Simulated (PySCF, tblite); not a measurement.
# C₅H₉BOSi: geometry, infrared bands and NMR shifts

Aim: predict the infrared bands and NMR shifts of C₅H₉BOSi (`C=CCC1=CBO[SiH2]1`).

Programs: tblite 0.8.0 and PySCF 2.14.0, with density-fitted response routines of our own. Each step states its level of theory. These are calculated values for one molecule in the gas phase, unless marked as measured. Atoms are numbered from 0 throughout.

**1. Starting geometry**

17 atoms, charge 0, multiplicity 1; geometry from: force field or distance geometry start.

Bonds of the start (Å): C0–C1 1.32, C1–C2 1.52, C2–C3 1.50, C3–C4 1.32, C4–B5 1.57, B5–O6 1.48, O6–Si7 1.72, Si7–C3 1.82, C0–H8 1.08, C0–H9 1.09, C1–H10 1.09, C2–H11 1.11, C2–H12 1.11, C4–H13 1.08, B5–H14 1.18, Si7–H15 1.47, Si7–H16 1.47.

**2. Geometry optimisation with GFN2-xTB**

The job: settings as JSON, then the geometry in Å.

```
{"job": {"kind": "relax", "xc": "GFN2-xTB", "basis": "xTB"}, "charge": 0, "multiplicity": 1}
C     -2.306500     0.184200    -1.367400
C     -1.977900    -0.617000    -0.368800
C     -0.981200    -0.198100     0.698200
C      0.393500    -0.075000     0.114600
C      1.133300    -1.103900    -0.272100
B      2.545900    -0.629800    -0.755100
O      2.786500     0.830400    -0.775100
Si     1.377600     1.451800    -0.003400
H     -1.879700     1.176800    -1.454500
H     -3.035500    -0.146600    -2.106300
H     -2.427600    -1.608700    -0.293800
H     -1.311800     0.777000     1.126000
H     -0.989100    -0.939800     1.527700
H      0.820500    -2.138900    -0.224800
H      3.457200    -1.361900    -0.616700
H      1.688900     1.981500     1.336700
H      0.698900     2.430100    -0.869100
```

Run with:

```bash
$ OMP_NUM_THREADS=1 python probes_run.py task.json out
```

This one command runs all jobs of the session in turn.

Output:

```text
step      E/eV     max force
  0    -607.31989    3.589
  1    -607.63061    2.172
  2    -607.75673    1.175
  3    -607.79802    0.828
  4    -607.86050    0.578
  5    -607.88404    0.409
  6    -607.90373    0.410
  7    -607.92151    0.480
  8    -607.93830    0.356
  9    -607.94702    0.238
 10    -607.95344    0.196
 11    -607.95926    0.241
 12    -607.96549    0.296
 13    -607.97184    0.235
 14    -607.97793    0.212
 15    -607.98370    0.193
 16    -607.98930    0.195
 17    -607.99383    0.194
 18    -607.99686    0.141
 19    -607.99913    0.130
 20    -608.00139    0.121
 21    -608.00374    0.121
 22    -608.00589    0.106
 23    -608.00770    0.115
 24    -608.00925    0.110
 25    -608.01058    0.099
 26    -608.01156    0.070
 27    -608.01222    0.056
 28    -608.01274    0.051
 29    -608.01327    0.054
 30    -608.01382    0.055
 31    -608.01437    0.055
 32    -608.01484    0.054
 33    -608.01520    0.054
 34    -608.01552    0.048
 35    -608.01595    0.056
 36    -608.01665    0.086
 37    -608.01766    0.097
 38    -608.01873    0.078
 39    -608.01967    0.072
 40    -608.02060    0.076
 41    -608.02149    0.086
 42    -608.02237    0.076
 43    -608.02315    0.059
 44    -608.02377    0.058
 45    -608.02432    0.060
 46    -608.02502    0.070
 47    -608.02587    0.066
 48    -608.02667    0.057
 49    -608.02721    0.051
 50    -608.02766    0.049
 51    -608.02828    0.060
 52    -608.02959    0.092
 53    -608.03095    0.116
 54    -608.03227    0.107
 55    -608.03336    0.074
 56    -608.03424    0.077
 57    -608.03489    0.074
 58    -608.03531    0.086
 59    -608.03588    0.067
 60    -608.03643    0.057
 61    -608.03705    0.069
 62    -608.03774    0.080
 63    -608.03873    0.081
 64    -608.03985    0.075
 65    -608.04101    0.089
 66    -608.04221    0.096
 67    -608.04366    0.085
 68    -608.04518    0.088
 69    -608.04616    0.082
 70    -608.04688    0.134
 71    -608.04788    0.068
 72    -608.04879    0.068
 73    -608.05031    0.077
 74    -608.05208    0.110
 75    -608.05365    0.129
 76    -608.05507    0.104
 77    -608.05676    0.102
 78    -608.05893    0.120
 79    -608.06161    0.156
 80    -608.06517    0.162
 81    -608.06751    0.215
 82    -608.07024    0.120
 83    -608.07149    0.108
 84    -608.07385    0.145
 85    -608.07530    0.106
 86    -608.07766    0.201
 87    -608.08015    0.137
 88    -608.08167    0.116
 89    -608.08335    0.140
 90    -608.08507    0.130
 91    -608.08620    0.144
 92    -608.08713    0.083
 93    -608.08772    0.056
 94    -608.08818    0.063
 95    -608.08851    0.090
 96    -608.08880    0.049
 97    -608.08903    0.042
 98    -608.08917    0.023
 99    -608.08923    0.030
100    -608.08929    0.026
101    -608.08940    0.031
102    -608.08958    0.035
103    -608.08983    0.039
104    -608.09011    0.046
105    -608.09040    0.044
106    -608.09067    0.033
107    -608.09085    0.025
108    -608.09095    0.021
109    -608.09104    0.023
110    -608.09116    0.026
111    -608.09133    0.031
112    -608.09150    0.022
113    -608.09161    0.020
114    -608.09168    0.020
115    -608.09174    0.019
116    -608.09180    0.019
117    -608.09187    0.020
118    -608.09202    0.021
119    -608.09210    0.024
120    -608.09223    0.025
121    -608.09238    0.027
122    -608.09264    0.034
123    -608.09300    0.040
124    -608.09342    0.054
125    -608.09383    0.054
126    -608.09423    0.049
127    -608.09462    0.041
128    -608.09300    0.202
129    -608.09510    0.040
130    -608.09533    0.022
131    -608.09533    0.085
132    -608.09575    0.018
133    -608.09586    0.018
134    -608.09596    0.059
135    -608.09614    0.024
136    -608.09625    0.018
137    -608.09647    0.025
138    -608.09652    0.021
139    -608.09657    0.025
140    -608.09664    0.028
141    -608.09666    0.025
142    -608.09669    0.017
143    -608.09674    0.020
144    -608.09678    0.013
145    -608.09684    0.016
146    -608.09689    0.020
147    -608.09694    0.028
148    -608.09701    0.030
149    -608.09709    0.028
150    -608.09719    0.030
151    -608.09729    0.031
152    -608.09740    0.030
153    -608.09755    0.046
154    -608.09775    0.042
155    -608.09798    0.036
156    -608.09819    0.032
157    -608.09838    0.035
158    -608.09859    0.036
159    -608.09886    0.041
160    -608.09911    0.038
161    -608.09931    0.045
162    -608.09950    0.042
163    -608.09965    0.036
164    -608.09981    0.023
165    -608.09998    0.019
166    -608.10007    0.015
167    -608.10011    0.012
168    -608.10013    0.009
```

Hardware: 1 thread of Arm Neoverse V2, shared host.

Relaxation path: (not every step is listed)

| step | energy from step 0 (eV) | largest force (eV/Å) |
| --- | --- | --- |
| 0 | 0.0000 | 3.5894 |
| 1 | -0.3107 | 2.1723 |
| 2 | -0.4368 | 1.1754 |
| 3 | -0.4781 | 0.8279 |
| 4 | -0.5406 | 0.5784 |
| 5 | -0.5642 | 0.4088 |
| 6 | -0.5838 | 0.4098 |
| 7 | -0.6016 | 0.4802 |
| 8 | -0.6184 | 0.3564 |
| 23 | -0.6878 | 0.1146 |
| 38 | -0.6988 | 0.0780 |
| 53 | -0.7111 | 0.1163 |
| 68 | -0.7253 | 0.0883 |
| 83 | -0.7516 | 0.1077 |
| 98 | -0.7693 | 0.0230 |
| 113 | -0.7717 | 0.0197 |
| 128 | -0.7731 | 0.2024 |
| 143 | -0.7768 | 0.0198 |
| 158 | -0.7787 | 0.0357 |
| 163 | -0.7798 | 0.0363 |
| 164 | -0.7799 | 0.0232 |
| 165 | -0.7801 | 0.0192 |
| 166 | -0.7802 | 0.0149 |
| 167 | -0.7802 | 0.0122 |
| 168 | -0.7802 | 0.0092 |

Distances of close pairs at the start and the end, largest changes first:

| bond | before (Å) | after (Å) | change (Å) |
| --- | --- | --- | --- |
| B5–O6 | 1.480 | 1.355 | -0.126 |
| C3–Si7 | 1.820 | 1.897 | +0.076 |
| O6–Si7 | 1.722 | 1.652 | -0.071 |
| C2–H11 | 1.115 | 1.093 | -0.022 |
| C1–C2 | 1.519 | 1.499 | -0.020 |
| C3–C4 | 1.325 | 1.345 | +0.020 |
| C2–H12 | 1.113 | 1.094 | -0.018 |
| Si7–H15 | 1.474 | 1.458 | -0.016 |

The final coordinates are the input of the step that follows.

**3. Infrared spectrum with GFN2-xTB**

The job: settings as JSON, then the geometry in Å.

```
{"job": {"kind": "ir", "xc": "GFN2-xTB", "basis": "xTB"}, "charge": 0, "multiplicity": 1}
C     -2.654604     0.668678    -0.963426
C     -1.835262    -0.338805    -0.728842
C     -1.012667    -0.492620     0.514310
C      0.435398    -0.290651     0.180318
C      1.397284    -1.226628     0.265385
B      2.789745    -0.678856    -0.188116
O      2.722756     0.619279    -0.568970
Si     1.223328     1.305850    -0.474022
H     -2.806383     1.455328    -0.242180
H     -3.215591     0.747475    -1.879381
H     -1.695527    -1.116099    -1.468799
H     -1.321993     0.253081     1.251024
H     -1.164011    -1.491398     0.935265
H      1.180020    -2.229063     0.615550
H      3.813535    -1.245043    -0.232654
H      1.305352     2.383713     0.504847
H      0.831621     1.687790    -1.824313
```

Output:

```text
mode    cm-1     km/mol
  1      28.7      0.41
  2      50.3      0.14
  3     128.2      0.51
  4     199.5      2.36
  5     262.6      0.67
  6     279.4      0.97
  7     364.6      3.64
  8     404.8      3.51
  9     452.7      8.27
 10     536.7     22.21
 11     575.2     98.87
 12     588.6     17.52
 13     627.0     36.12
 14     662.2     73.94
 15     712.9     24.32
 16     730.4     40.21
 17     736.3    127.37
 18     777.5    219.98
 19     868.4     52.42
 20     884.3     10.02
 21     892.6     14.15
 22     920.6      0.11
 23     971.6     10.91
 24    1020.2     15.38
 25    1050.3     72.95
 26    1075.2      5.36
 27    1148.1     21.17
 28    1175.1    188.81
 29    1186.6    100.62
 30    1251.5      8.56
 31    1272.2     10.79
 32    1296.0      3.44
 33    1413.5      3.54
 34    1462.0      1.56
 35    1584.7     68.33
 36    1714.5     14.27
 37    2299.0    376.24
 38    2314.0    196.07
 39    2628.8    209.39
 40    2944.1     38.58
 41    2961.7     28.39
 42    3030.4     83.35
 43    3057.8     31.97
 44    3096.0     22.56
 45    3122.0     53.41
```

The strongest bands and the atoms that carry them (share of the mass-weighted mode):

| cm⁻¹ | km/mol | atoms |
| --- | --- | --- |
| 575 | 98.9 | H16 36 %, H15 33 %, Si7 11 % |
| 736 | 127.4 | H15 22 %, H16 22 %, O6 21 %, Si7 10 % |
| 778 | 220.0 | Si7 27 %, O6 25 %, H15 19 %, H16 19 % |
| 1175 | 188.8 | B5 38 %, O6 14 % |
| 1187 | 100.6 | B5 23 %, H11 18 %, C1 12 % |
| 2299 | 376.2 | H15 89 % |
| 2314 | 196.1 | H16 90 % |
| 2629 | 209.4 | H14 92 % |

**4. Shielding tensors: PBE0/pcSseg-1**

Same as in step 3 but for these lines:

```diff
@@ -1,2 +1,2 @@
-{"job": {"kind": "ir", "xc": "GFN2-xTB", "basis": "xTB"}, "charge": 0, "multiplicity": 1}
+{"job": {"kind": "nmr", "xc": "PBE0", "basis": "pcSseg-1"}, "charge": 0, "multiplicity": 1}
 C     -2.654604     0.668678    -0.963426
```

With the program's defaults for keys left out, this is: GIAO PBE0/pcSseg-1 NMR shielding, non-relativistic, gas phase.

Output:

```text
coarse grid: 14808 points
cycle   1  E = -584.8531032372  dE =  1.100e+00  |g| = 7.562e-01  |ddm| = 3.746e+00
cycle   2  E = -584.6902493156  dE =  1.629e-01  |g| = 1.199e+00  |ddm| = 1.759e+00
cycle   3  E = -584.9646872497  dE = -2.744e-01  |g| = 1.522e-01  |ddm| = 1.238e+00
cycle   4  E = -584.9696571975  dE = -4.970e-03  |g| = 4.399e-02  |ddm| = 1.682e-01
cycle   5  E = -584.9700725309  dE = -4.153e-04  |g| = 2.099e-02  |ddm| = 5.706e-02
cycle   6  E = -584.9701818003  dE = -1.093e-04  |g| = 4.532e-03  |ddm| = 2.081e-02
cycle   7  E = -584.9701865847  dE = -4.784e-06  |g| = 1.295e-03  |ddm| = 4.546e-03
final grid: 138736 points
cycle   8  E = -585.0272570824  dE = -3.364e-05  |g| = 9.882e-03  |ddm| = 2.923e-02
cycle   9  E = -585.0272337027  dE =  2.338e-05  |g| = 1.477e-02  |ddm| = 1.953e-02
cycle  10  E = -585.0272785288  dE = -4.483e-05  |g| = 1.779e-03  |ddm| = 1.217e-02
cycle  11  E = -585.0272791957  dE = -6.669e-07  |g| = 2.160e-04  |ddm| = 1.544e-03
cycle  12  E = -585.0272792012  dE = -5.421e-09  |g| = 1.580e-04  |ddm| = 3.027e-04
cycle  13  E = -585.0272792074  dE = -6.189e-09  |g| = 3.455e-05  |ddm| = 1.640e-04
cycle  14  E = -585.0272792077  dE = -2.981e-10  |g| = 9.922e-06  |ddm| = 3.916e-05
converged SCF energy = -585.0272792077

GIAO shielding tensors (ppm)
atom      isotropic    diamagn.    paramagn.     s11        s22        s33       span
  0 C       64.384     254.108    -189.725    -45.496     81.656    156.992    202.488
  1 C       39.132     257.886    -218.755    -86.022     48.194    155.223    241.245
  2 C      138.605     246.282    -107.677    120.368    144.291    151.157     30.789
  3 C        1.181     265.887    -264.705   -111.729    -26.404    141.676    253.405
  4 C       31.187     256.192    -225.005    -79.402     24.250    148.713    228.114
  5 B       55.141     195.510    -140.369     26.208     49.081     90.135     63.926
  6 O      157.592     396.114    -238.521    -21.088    137.320    356.544    377.632
  7 Si     355.482     881.559    -526.077    290.752    343.776    431.917    141.165
  8 H       26.277      31.636      -5.359     22.672     26.270     29.889      7.217
  9 H       26.404      28.842      -2.438     23.567     25.672     29.972      6.406
 10 H       25.646      32.187      -6.541     22.751     25.668     28.519      5.767
 11 H       28.465      32.343      -3.878     26.634     27.151     31.610      4.976
 12 H       28.271      31.866      -3.594     25.030     27.423     32.360      7.330
 13 H       24.488      33.603      -9.114     20.035     25.563     27.868      7.833
 14 H       26.357      29.114      -2.757     24.966     26.084     28.021      3.055
 15 H       26.522      29.958      -3.436     23.032     25.368     31.166      8.133
 16 H       26.452      30.134      -3.683     22.729     26.032     30.594      7.865
```

Wall time 30 s (1 thread of Arm Neoverse V2, shared host); peak memory 0.84 GiB.

Shifts follow as δ = σ(reference) − σ, with reference shieldings (ppm) from runs at the same level and on the same kind of geometry: ¹H TMS 31.72, ¹³C TMS 186.9, ²⁹Si TMS 349.2, ¹⁷O H2O 336.1, ¹¹B BF3·OEt2 100.1. The references are single molecules in the gas phase, so shifts against H2O, NH3, PH3, H3PO4 or CFCl3 are not on the usual liquid scales and can be off by tens of ppm. Atoms listed in one row are averaged.

| atoms | environment | σ (ppm) | δ (ppm) | δ scaled to CDCl3 |
| --- | --- | --- | --- | --- |
| C3 | fully substituted alkene carbon | 1.2 | 185.7 | 179.4 |
| C4 | alkene CH | 31.2 | 155.7 | 150.1 |
| C1 | alkene CH | 39.1 | 147.8 | 142.3 |
| C0 | terminal =CH2 carbon | 64.4 | 122.5 | 117.7 |
| C2 | allylic sp3 CH2 | 138.6 | 48.3 | 45.2 |
| H13 | hydrogen on an alkene CH | 24.49 | 7.23 | 6.92 |
| H10 | hydrogen on an alkene CH | 25.65 | 6.07 | 5.83 |
| H8 | hydrogen on a terminal =CH2 carbon | 26.28 | 5.44 | 5.23 |
| H14 | hydrogen on a boron bonded to C, O, in a 5-membered ring | 26.36 | 5.36 | – |
| H9 | hydrogen on a terminal =CH2 carbon | 26.40 | 5.31 | 5.11 |
| H15, H16 | hydrogen on a silicon bonded to C, O, in a 5-membered ring | 26.49 | 5.23 | – |
| H11, H12 | hydrogen on an allylic sp3 CH2 | 28.37 | 3.35 | 3.26 |
| B5 | boron bonded to C, O, H, in a 5-membered ring | 55.1 | 44.9 | – |
| O6 | oxygen bonded to B, Si, in a 5-membered ring | 157.6 | 178.5 | – |
| Si7 | silicon bonded to C, O, 2 H, in a 5-membered ring | 355.5 | -6.3 | – |

The scaled column applies a straight-line fit of computed shieldings to shifts measured in CDCl3 (root-mean-square error 0.16 ppm for H, 1.9 ppm for C).

Charges from the same density, by scheme (e):

| atoms | Mulliken | IAO | Hirshfeld | ESP fit |
| --- | --- | --- | --- | --- |
| C0 | -0.15 | -0.32 | -0.10 | -0.57 |
| C1 | -0.24 | -0.12 | -0.03 | 0.01 |
| C2 | -0.07 | -0.26 | -0.07 | -0.26 |
| C3 | -0.49 | -0.22 | -0.06 | -0.01 |
| C4 | -0.26 | -0.30 | -0.13 | -0.46 |
| B5 | 0.48 | 0.24 | 0.17 | 0.53 |
| O6 | -0.59 | -0.63 | -0.26 | -0.53 |
| Si7 | 0.86 | 0.99 | 0.41 | 0.67 |

Mayer bond orders: C0–C1 1.97, C1–C2 1.02, C2–C3 1.00, C3–C4 1.83, C4–B5 0.93, B5–O6 1.17, O6–Si7 0.93, Si7–C3 0.87.

Ring of atoms C3, C4, B5, O6, Si7: NICS(0) -1.0, NICS(1) -3.0, NICS(1)zz -2.1 ppm (means of both faces).

**5. What came out**

| quantity | value |
| --- | --- |
| strongest single infrared mode (GFN2-xTB) | 2299 cm⁻¹, 376 km/mol |
| zero-point energy (GFN2-xTB) | 78.3 kcal/mol |
| ¹³C shifts against TMS (PBE0/pcSseg-1) | 185.7, 155.7, 147.8, 122.5, 48.3 ppm |
| ¹H shifts against TMS (PBE0/pcSseg-1, means over atoms taken as alike) | 7.23, 6.07, 5.44, 5.36, 5.31, 5.23, 3.35 ppm |
| ¹¹B shifts against BF3·OEt2 (PBE0/pcSseg-1) | 44.9 ppm |
| ¹⁷O shifts against H2O (PBE0/pcSseg-1) | 178.5 ppm |
| ²⁹Si shifts against TMS (PBE0/pcSseg-1) | -6.3 ppm |

**Reading.** The optimisation took 168 steps and gained 0.780 eV; among the close pairs (by a distance rule), B5–O6 changed most, from 1.480 to 1.355 Å. No mode is imaginary among the 45: a minimum at this level. The strongest single mode, at 2299 cm⁻¹, moves mainly H15. Unscaled tight-binding wavenumbers are off by several per cent, some by more. Its intensities can rank the bands wrongly. At PBE0/pcSseg-1: The widest tensor belongs to O6: span 378 ppm, with a paramagnetic part of -239 ppm.
